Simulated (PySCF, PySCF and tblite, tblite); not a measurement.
# 4,4,4‐trifluorobutan‐2‐one (C4H5F3O): conformers and averaged spectra, part 3 of 3

PySCF and tblite. Atoms count from 0. Earlier steps stand in the parts before.

## Step 10: Shieldings, conformer 1: HCTH407/cc-pVDZ

The job: settings as JSON, then the geometry in Å.

```
{"job": {"xc": "HCTH407", "basis": "cc-pVDZ", "grid": 1, "kind": "nmr", "pop": false}, "charge": 0, "multiplicity": 1}
C      1.576156     0.028405    -0.470597
C      0.764770    -0.645107     0.592335
O      1.147234    -1.577079     1.242274
C     -0.628348    -0.048627     0.847800
C     -1.407701     0.303647    -0.402668
F     -1.402616    -0.678984    -1.314036
F     -2.694050     0.555680    -0.119125
F     -0.940777     1.398985    -1.023785
H      1.561036     1.108540    -0.347466
H      1.153037    -0.202380    -1.447588
H      2.598213    -0.339239    -0.438788
H     -0.515435     0.863664     1.439520
H     -1.215909    -0.767019     1.424394
```

Output:

```text
final grid: 54160 points
cycle   1  E = -529.8096118978  dE =  1.212e+00  |g| = 1.292e+00  |ddm| = 6.886e+00
cycle   2  E = -528.3461876886  dE =  1.463e+00  |g| = 2.968e+00  |ddm| = 5.798e+00
cycle   3  E = -530.0509504130  dE = -1.705e+00  |g| = 5.446e-01  |ddm| = 4.541e+00
cycle   4  E = -530.1114605831  dE = -6.051e-02  |g| = 1.763e-01  |ddm| = 9.047e-01
cycle   5  E = -530.1162570900  dE = -4.797e-03  |g| = 6.765e-02  |ddm| = 2.732e-01
cycle   6  E = -530.1172275431  dE = -9.705e-04  |g| = 1.397e-02  |ddm| = 1.151e-01
cycle   7  E = -530.1172683428  dE = -4.080e-05  |g| = 4.009e-03  |ddm| = 2.211e-02
cycle   8  E = -530.1172716276  dE = -3.285e-06  |g| = 8.605e-04  |ddm| = 6.087e-03
cycle   9  E = -530.1172717282  dE = -1.006e-07  |g| = 4.750e-04  |ddm| = 1.360e-03
cycle  10  E = -530.1172717653  dE = -3.707e-08  |g| = 7.074e-05  |ddm| = 6.289e-04
cycle  11  E = -530.1172717663  dE = -9.595e-10  |g| = 1.853e-05  |ddm| = 1.206e-04
converged SCF energy = -530.1172717663

GIAO shielding tensors (ppm)
atom      isotropic    diamagn.    paramagn.     s11        s22        s33       span
  0 C      167.092     251.131     -84.039    152.019    153.353    195.905     43.886
  1 C        6.198     251.023    -244.824    -71.748    -19.166    109.509    181.256
  2 O     -279.565     398.722    -678.287   -810.899   -340.683    312.888   1123.788
  3 C      143.481     254.303    -110.822    121.347    142.649    166.446     45.099
  4 C       63.793     249.302    -185.509     59.052     64.751     67.576      8.524
  5 F      265.474     475.819    -210.345    189.772    265.540    341.109    151.337
  6 F      254.205     469.698    -215.492    180.977    246.888    334.750    153.773
  7 F      258.057     476.634    -218.576    181.870    259.121    333.181    151.310
  8 H       29.332      32.253      -2.921     25.711     30.397     31.888      6.176
  9 H       29.182      32.136      -2.954     25.269     31.079     31.197      5.928
 10 H       30.004      29.176       0.827     27.058     27.929     35.024      7.966
 11 H       28.747      31.861      -3.114     27.257     27.568     31.415      4.158
 12 H       29.035      31.477      -2.442     25.819     29.199     32.089      6.270
```

Run time: 12 s. Hardware: 1 thread of Arm Neoverse V2, shared host; peak memory 0.63 GiB.

This run: HOMO -6.06 eV, LUMO -1.88 eV; dipole 1.50 D.

## Step 11: Single-point energy, conformer 1: PBE0/pcseg-1

The job, as its differences from that of step 10:

```diff
@@ -1,2 +1,2 @@
-{"job": {"xc": "HCTH407", "basis": "cc-pVDZ", "grid": 1, "kind": "nmr", "pop": false}, "charge": 0, "multiplicity": 1}
+{"job": {"xc": "PBE0", "basis": "pcseg-1", "kind": "sp"}, "charge": 0, "multiplicity": 1}
 C      1.576156     0.028405    -0.470597
```

Output:

```text
coarse grid: 11792 points
cycle   1  E = -529.2498488854  dE =  1.282e+00  |g| = 1.066e+00  |ddm| = 3.526e+00
cycle   2  E = -528.7358836136  dE =  5.140e-01  |g| = 1.986e+00  |ddm| = 2.768e+00
cycle   3  E = -529.4554635944  dE = -7.196e-01  |g| = 2.598e-01  |ddm| = 2.143e+00
cycle   4  E = -529.4681862470  dE = -1.272e-02  |g| = 8.254e-02  |ddm| = 2.556e-01
cycle   5  E = -529.4692957025  dE = -1.109e-03  |g| = 2.216e-02  |ddm| = 6.902e-02
cycle   6  E = -529.4693951745  dE = -9.947e-05  |g| = 4.259e-03  |ddm| = 1.889e-02
cycle   7  E = -529.4693986030  dE = -3.429e-06  |g| = 8.675e-04  |ddm| = 4.492e-03
final grid: 117712 points
cycle   8  E = -529.5465327484  dE = -2.273e-05  |g| = 1.189e-02  |ddm| = 2.336e-02
cycle   9  E = -529.5464588677  dE =  7.388e-05  |g| = 2.299e-02  |ddm| = 2.728e-02
cycle  10  E = -529.5465603607  dE = -1.015e-04  |g| = 1.852e-03  |ddm| = 1.931e-02
cycle  11  E = -529.5465610436  dE = -6.829e-07  |g| = 2.543e-04  |ddm| = 1.598e-03
cycle  12  E = -529.5465610521  dE = -8.478e-09  |g| = 1.173e-04  |ddm| = 2.456e-04
cycle  13  E = -529.5465610545  dE = -2.404e-09  |g| = 1.816e-05  |ddm| = 8.726e-05
cycle  14  E = -529.5465610545  dE = -7.253e-11  |g| = 3.751e-06  |ddm| = 2.143e-05
converged SCF energy = -529.5465610545
```

Run time: 6.4 s. Hardware: 1 thread of Arm Neoverse V2, shared host; peak memory 0.68 GiB.

Key values: HOMO -7.89 eV, LUMO -0.92 eV; dipole 1.77 D.

## Step 12: Shieldings, conformer 2: HCTH407/cc-pVDZ

The job: settings as JSON, then the geometry in Å.

```
{"job": {"xc": "HCTH407", "basis": "cc-pVDZ", "grid": 1, "kind": "nmr", "pop": false}, "charge": 0, "multiplicity": 1}
C     -1.987596    -0.241615    -0.051363
C     -0.542287    -0.651847    -0.042163
O     -0.163643    -1.786903    -0.050487
C      0.419115     0.542030    -0.018907
C      1.831509     0.147774     0.378125
F      2.617884     1.240107     0.468404
F      1.880057    -0.445200     1.575116
F      2.419756    -0.663367    -0.500859
H     -2.612301    -1.093833    -0.302992
H     -2.156869     0.569569    -0.754191
H     -2.259159     0.107884     0.943519
H      0.068091     1.300974     0.682024
H      0.463905     0.980930    -1.018702
```

Output:

```text
final grid: 54160 points
cycle   1  E = -529.8087184306  dE =  1.214e+00  |g| = 1.289e+00  |ddm| = 6.884e+00
cycle   2  E = -528.4579383714  dE =  1.351e+00  |g| = 2.875e+00  |ddm| = 5.876e+00
cycle   3  E = -530.0507630329  dE = -1.593e+00  |g| = 5.393e-01  |ddm| = 4.593e+00
cycle   4  E = -530.1110989862  dE = -6.034e-02  |g| = 1.589e-01  |ddm| = 8.635e-01
cycle   5  E = -530.1149592911  dE = -3.860e-03  |g| = 6.170e-02  |ddm| = 2.544e-01
cycle   6  E = -530.1157715992  dE = -8.123e-04  |g| = 1.310e-02  |ddm| = 1.091e-01
cycle   7  E = -530.1158088136  dE = -3.721e-05  |g| = 3.189e-03  |ddm| = 2.140e-02
cycle   8  E = -530.1158108448  dE = -2.031e-06  |g| = 8.173e-04  |ddm| = 5.251e-03
cycle   9  E = -530.1158109513  dE = -1.064e-07  |g| = 3.965e-04  |ddm| = 1.343e-03
cycle  10  E = -530.1158109773  dE = -2.607e-08  |g| = 8.742e-05  |ddm| = 5.622e-04
cycle  11  E = -530.1158109787  dE = -1.431e-09  |g| = 2.572e-05  |ddm| = 1.548e-04
cycle  12  E = -530.1158109789  dE = -1.456e-10  |g| = 6.930e-06  |ddm| = 5.509e-05
converged SCF energy = -530.1158109789

GIAO shielding tensors (ppm)
atom      isotropic    diamagn.    paramagn.     s11        s22        s33       span
  0 C      166.103     250.549     -84.446    147.755    150.279    200.274     52.520
  1 C        7.229     251.300    -244.071    -69.333    -17.278    108.297    177.630
  2 O     -265.604     401.718    -667.321   -809.180   -337.915    350.284   1159.464
  3 C      146.058     255.993    -109.935    126.287    130.475    181.412     55.126
  4 C       65.103     249.565    -184.462     60.026     66.238     69.044      9.018
  5 F      255.792     470.643    -214.851    179.576    242.537    345.263    165.688
  6 F      268.497     474.178    -205.681    198.364    268.551    338.575    140.211
  7 F      264.156     473.606    -209.451    190.596    269.516    332.355    141.759
  8 H       30.063      29.013       1.050     27.305     28.009     34.874      7.568
  9 H       29.661      31.349      -1.688     26.577     30.237     32.168      5.591
 10 H       29.694      30.502      -0.808     26.970     29.218     32.894      5.924
 11 H       28.683      33.974      -5.290     25.473     28.227     32.351      6.878
 12 H       28.927      33.011      -4.084     26.040     29.222     31.520      5.480
```

It took 13 s on 1 thread of Arm Neoverse V2, shared host; peak memory 0.64 GiB.

In short: HOMO -6.08 eV, LUMO -1.86 eV; dipole 3.77 D.

## Step 13: Single-point energy, conformer 2: PBE0/pcseg-1

The job, as its differences from that of step 12:

```diff
@@ -1,2 +1,2 @@
-{"job": {"xc": "HCTH407", "basis": "cc-pVDZ", "grid": 1, "kind": "nmr", "pop": false}, "charge": 0, "multiplicity": 1}
+{"job": {"xc": "PBE0", "basis": "pcseg-1", "kind": "sp"}, "charge": 0, "multiplicity": 1}
 C     -1.987596    -0.241615    -0.051363
```

Output:

```text
coarse grid: 11792 points
cycle   1  E = -529.2519576759  dE =  1.283e+00  |g| = 1.055e+00  |ddm| = 3.554e+00
cycle   2  E = -528.7896255094  dE =  4.623e-01  |g| = 1.915e+00  |ddm| = 2.712e+00
cycle   3  E = -529.4543423748  dE = -6.647e-01  |g| = 2.608e-01  |ddm| = 2.069e+00
cycle   4  E = -529.4672463769  dE = -1.290e-02  |g| = 7.770e-02  |ddm| = 2.556e-01
cycle   5  E = -529.4682357683  dE = -9.894e-04  |g| = 2.181e-02  |ddm| = 7.252e-02
cycle   6  E = -529.4683319684  dE = -9.620e-05  |g| = 3.676e-03  |ddm| = 1.918e-02
cycle   7  E = -529.4683344353  dE = -2.467e-06  |g| = 8.052e-04  |ddm| = 3.393e-03
final grid: 117712 points
cycle   8  E = -529.5456214522  dE = -1.870e-05  |g| = 1.221e-02  |ddm| = 2.259e-02
cycle   9  E = -529.5455434788  dE =  7.797e-05  |g| = 2.361e-02  |ddm| = 2.864e-02
cycle  10  E = -529.5456505053  dE = -1.070e-04  |g| = 1.873e-03  |ddm| = 2.027e-02
cycle  11  E = -529.5456512160  dE = -7.107e-07  |g| = 2.518e-04  |ddm| = 1.586e-03
cycle  12  E = -529.5456512241  dE = -8.032e-09  |g| = 1.182e-04  |ddm| = 2.535e-04
cycle  13  E = -529.5456512264  dE = -2.348e-09  |g| = 1.692e-05  |ddm| = 8.626e-05
cycle  14  E = -529.5456512265  dE = -6.230e-11  |g| = 6.005e-06  |ddm| = 2.337e-05
converged SCF energy = -529.5456512265
```

Wall time 6.1 s (1 thread of Arm Neoverse V2, shared host); peak memory 0.68 GiB.

Key values: HOMO -7.89 eV, LUMO -0.88 eV; dipole 4.43 D.

## Step 14: Averages: properties at HCTH407/cc-pVDZ

The job: settings as JSON, then the geometry in Å.

```
{"job": {"study": "conf", "smiles": "CC(=O)CC(F)(F)F", "search": {"seed": 1148, "n_embed": 60, "ff_keep": 14, "window": 3.0, "nmax": 4, "temps": [250, 273.15, 298.15, 323.15, 373.15], "t_ref": 298.15, "order": 0.002}, "level": {"nmr": {"xc": "HCTH407", "basis": "cc-pVDZ", "grid": 1}, "sp": {"xc": "PBE0", "basis": "pcseg-1"}, "change": "HCTH407/cc-pVDZ; energies PBE0/pcseg-1; grid level 1", "top": 4}, "kind": "conf"}, "charge": 0, "multiplicity": 1}
C      1.576156     0.028405    -0.470597
C      0.764770    -0.645107     0.592335
O      1.147234    -1.577079     1.242274
C     -0.628348    -0.048627     0.847800
C     -1.407701     0.303647    -0.402668
F     -1.402616    -0.678984    -1.314036
F     -2.694050     0.555680    -0.119125
F     -0.940777     1.398985    -1.023785
H      1.561036     1.108540    -0.347466
H      1.153037    -0.202380    -1.447588
H      2.598213    -0.339239    -0.438788
H     -0.515435     0.863664     1.439520
H     -1.215909    -0.767019     1.424394
```

Output:

```text
conformer  sym    E(xTB)   E(DFT)   G(298.15 K)  weight  dipole/D
    1     C1      0.000    0.000    0.000   0.6259    1.765
    2     C1      1.138    0.791    0.305   0.3741    4.433

mean shielding (ppm) by class
class atoms           250 K   273.15 K   298.15 K   323.15 K   373.15 K
  0 C  0            166.766    166.743    166.722    166.704    166.676
  1 C  1              6.538      6.562      6.584      6.603      6.632
  2 O  2           -274.961   -274.638   -274.341   -274.089   -273.688
  3 C  3            144.331     144.39    144.445    144.492    144.566
  4 C  4             64.225     64.255     64.283     64.306     64.344
  5 F  5,6,7        260.422    260.505    260.581    260.645    260.748
  6 H  8,9,10        29.605     29.612     29.618     29.623     29.632
  7 H  11,12         28.863     28.861     28.859     28.857     28.855
```

It took 38 s on 1 thread of Arm Neoverse V2, shared host. This counts the runs that the step sums up.

Against the first level, at 298 K (shifts, ppm; largest changes first):

```
      atoms  PBE0/pcSseg-1  HCTH407/cc-pVDZ  change
         O2          695.9            615.9   -80.0
         C1          202.0            188.8   -13.1
 F5, F6, F7          -77.9            -88.2   -10.4
         C0           31.8             28.7    -3.1
         C4          133.7            131.1    -2.6
         C3           52.6             51.0    -1.6
H8, H9, H10           2.34             2.08   -0.26
   H11, H12           3.06             2.84   -0.22
```

Weights: from PBE0/pcSseg-1 energies 1: 65 %, 2: 35 %; from PBE0/pcseg-1 energies 1: 63 %, 2: 37 % (with a dispersion term where the level has one and the same thermal terms, so they don't follow from the SCF energies alone). Times: 2.9 min and 38 s.

## Step 15: Results

What follows sums up all 3 parts.

| quantity | value |
| --- | --- |
| conformers | 2; the first in weight is no. 1 (C1), 65 % at 298 K |
| root-mean-square dipole | 2.95 D |
| averaged ¹³C shifts (PBE0/pcSseg-1) | 202.0, 133.7, 52.6, 31.8 ppm |
| averaged ¹H shifts (PBE0/pcSseg-1) | 3.06, 2.34 ppm |
| averaged ¹⁹F shifts (PBE0/pcSseg-1) | -77.9 ppm |

Conformer 1 leads with 65 % at 298 K, and its share goes from 70 % at 250 K to 60 % at 373 K. Among conformers over 5 %, C3 differs by 3.1 ppm, while the average moves by 0.3 ppm from 250 to 373 K. Going from PBE0/pcSseg-1 to HCTH407/cc-pVDZ moves O2 most, by 80.0 ppm; the energies behind both averages, dispersion terms included where typed, rank the same conformer first.
